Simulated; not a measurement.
**RPA@PBE/STO-3G run of S2O (Disulfur monoxide)**

Aim: the electronic atomisation energy of S2O (Disulfur monoxide) at RPA@PBE/STO-3G, from 3 runs. 

The calculation is run with an electronic-structure code.

53 further runs of the same task are left out: 20 that didn't finish, 33 set aside as unsound or not needed.

## Step 1: Starting point

The species is S2O (3 atoms), meant as a singlet with charge 0. As SMILES, `O=S=S`. The coordinates come from a GFN2-xTB relaxation.

Bond lengths: O1–S2 1.448 Å, S2–S3 1.909 Å. Angles: O1–S2–S3 114.6°.

## Step 2: A single-point energy at RPA@PBE/STO-3G

Contents of input.yaml:

```yaml
crystal:
  periodic: [false, false, false]
  atoms:
    - symbol: O
      position_ang: [0.431370, 1.195520, 0.483120]
    - symbol: S
      position_ang: [0.559470, -0.210460, 0.159300]
    - symbol: S
      position_ang: [-0.990830, -0.985060, -0.642420]
basis:
  gaussian: {orbitals: STO-3G}
hamiltonian: {xc: pbe}
correlation: {method: rpa, frozen_orbitals: {O: 1, S: 5}}
accuracy: high
```

The run is started by

```console
$ dft run input.yaml --threads 1 --pin off --max-ram 2610MiB --events-out events.jsonl --progress --plain --runs-dir runs
```

The program printed:

```text
Warning: RAYON_NUM_THREADS=1 ignored (pool sized by the plan → 1); use --threads N
Functional definition: PBE
  name "PBE"
  parameter kappa = 0.804
  parameter beta = 0.06672455060314922
  exchange = pbe_x(kappa = kappa, mu = beta*pi^2/3)
  correlation = pbe_c(beta = beta)
411 factors; integrals over basis functions are off by at most 2.6e-8 eV
mean field evaluation 1: about -23428.3571 eV, gradient 3.9e1 eV
mean field evaluation 2: about -23428.3376 eV, gradient 3.9e1 eV
mean field evaluation 4: about -23406.5293 eV, gradient 7.6e1 eV
mean field evaluation 8: about -23433.9882 eV, gradient 3.0e0 eV
mean field evaluation 16: about -23434.0147 eV, gradient 1.0e-4 eV
mean field evaluation 32: about -23428.9937 eV, gradient 1.0e-8 eV
mean field -23434.01466967 eV, -861.1841549646 hartree, gradient 6.4e-9 eV, S^2 0.000000; 3 other end points of the search recorded, 0 dependent functions left out
11 core orbitals not correlated: weight in the atoms' cores, before any rotation towards them, 1.000 or more for the frozen orbitals, at most 0.000 for the correlated occupied ones
reference -23401.10914604 eV, -859.9748992756 hartree; 9, 9 occupied and 3, 3 virtual orbitals, 411 factors
Total energy: -23408.54542109 eV, -860.2481773429 hartree
```

Wall time 2.8 s (1 thread of Arm Neoverse V1, shared host); peak memory 0.095 GiB.

## Step 3: The O atom at the same level

Contents of in.yaml:

```yaml
crystal:
  periodic: [false, false, false]
  atoms:
    - {symbol: O, position_ang: [0.000000, 0.000000, 0.000000]}
basis:
  gaussian:
    orbitals: STO-3G
magnetization:
  spin_polarized: true
  initial_magnetization: 2
hamiltonian:
  xc: pbe
correlation:
  method: rpa
  frozen_orbitals: {O: 1}
accuracy: high
```

The run is started by

```console
$ dft run in.yaml --threads 1 --pin off --max-ram 2610MiB --events-out events.jsonl --progress --plain --runs-dir runs
```

The program printed:

```text
Warning: RAYON_NUM_THREADS=1 ignored (pool sized by the plan → 1); use --threads N
[... 6 set-up lines as earlier in the session ...]
15 factors; integrals over basis functions are off by at most 1.1e-9 eV
mean field evaluation 1: about -2012.2475 eV, gradient 3.6e-12 eV
mean field evaluation 2: about -2012.2484 eV, gradient 1.5e-11 eV
mean field evaluation 4: about -2012.2472 eV, gradient 0.0e0 eV
mean field evaluation 8: about -2012.2481 eV, gradient 2.6e-2 eV
mean field evaluation 16: about -2012.2472 eV, gradient 3.0e-11 eV
mean field -2012.24843053 eV, -73.9487658709 hartree, gradient 5.6e-24 eV, S^2 2.000000; 8 other end points of the search recorded, 0 dependent functions left out
1 core orbitals not correlated: weight in the atoms' cores, before any rotation towards them, 1.000 or more for the frozen orbitals, at most 0.000 for the correlated occupied ones
reference -2008.31323932 eV, -73.8041502613 hartree; 4, 2 occupied and 0, 2 virtual orbitals, 15 factors
Total energy: -2009.25012359 eV, -73.8385801232 hartree
```

Run time: 0.63 s. Hardware: 1 thread of Arm Neoverse V1, shared host.

## Step 4: The S atom

Contents of molecule.yaml:

```yaml
crystal:
  periodic: [false, false, false]
  atoms:
    - symbol: S
      position_ang: [0.000000, 0.000000, 0.000000]
basis:
  gaussian: {orbitals: STO-3G}
hamiltonian: {xc: pbe}
magnetization: {spin_polarized: true, initial_magnetization: 2}
correlation: {method: rpa, frozen_orbitals: {S: 5}}
accuracy: high
```

The run is started by

```console
$ dft run molecule.yaml --threads 1 --pin off --max-ram 2610MiB --events-out events.jsonl --progress --plain --runs-dir runs
```

The program printed:

```text
Warning: RAYON_NUM_THREADS=1 ignored (pool sized by the plan → 1); use --threads N
[... 6 set-up lines as earlier in the session ...]
42 factors; integrals over basis functions are off by at most 2.4e-9 eV
mean field evaluation 1: about -10707.1075 eV, gradient 1.6e-1 eV
mean field evaluation 2: about -10707.1076 eV, gradient 1.6e-1 eV
mean field evaluation 4: about -10707.1076 eV, gradient 1.2e-7 eV
mean field evaluation 8: about -10707.1071 eV, gradient 4.4e-3 eV
mean field evaluation 16: about -10707.1076 eV, gradient 1.7e-8 eV
mean field evaluation 32: about -10707.1071 eV, gradient 3.9e-5 eV
mean field -10707.10759544 eV, -393.4789465942 hartree, gradient 1.8e-10 eV, S^2 2.000000; 6 other end points of the search recorded, 0 dependent functions left out
5 core orbitals not correlated: weight in the atoms' cores, before any rotation towards them, 1.000 or more for the frozen orbitals, at most 0.000 for the correlated occupied ones
reference -10697.59903210 eV, -393.1295133368 hartree; 4, 2 occupied and 0, 2 virtual orbitals, 42 factors
Total energy: -10698.39347051 eV, -393.1587084096 hartree
```

It took 0.75 s on 1 thread of Arm Neoverse V1, shared host.

## Step 5: Outcome

Level: RPA@PBE/STO-3G, 11 core orbitals frozen.

```
                                  quantity          value
                    molecule: total energy  -860.24818 Eh
molecule: RPA correlation energy (valence)     -273.3 mEh
                      O atom: total energy   -73.83858 Eh
  O atom: RPA correlation energy (valence)      -34.4 mEh
 O atom: ⟨S²⟩ of the reference determinant          2.000
                      S atom: total energy  -393.15871 Eh
  S atom: RPA correlation energy (valence)      -29.2 mEh
 S atom: ⟨S²⟩ of the reference determinant          2.000
             electronic atomisation energy       2.508 eV
```

What this shows: Taking the molecule apart into free atoms costs 2.51 eV (242 kJ/mol), before zero-point energy and without spin-orbit coupling. In a minimal basis such a difference can be off by several eV, whatever the method.
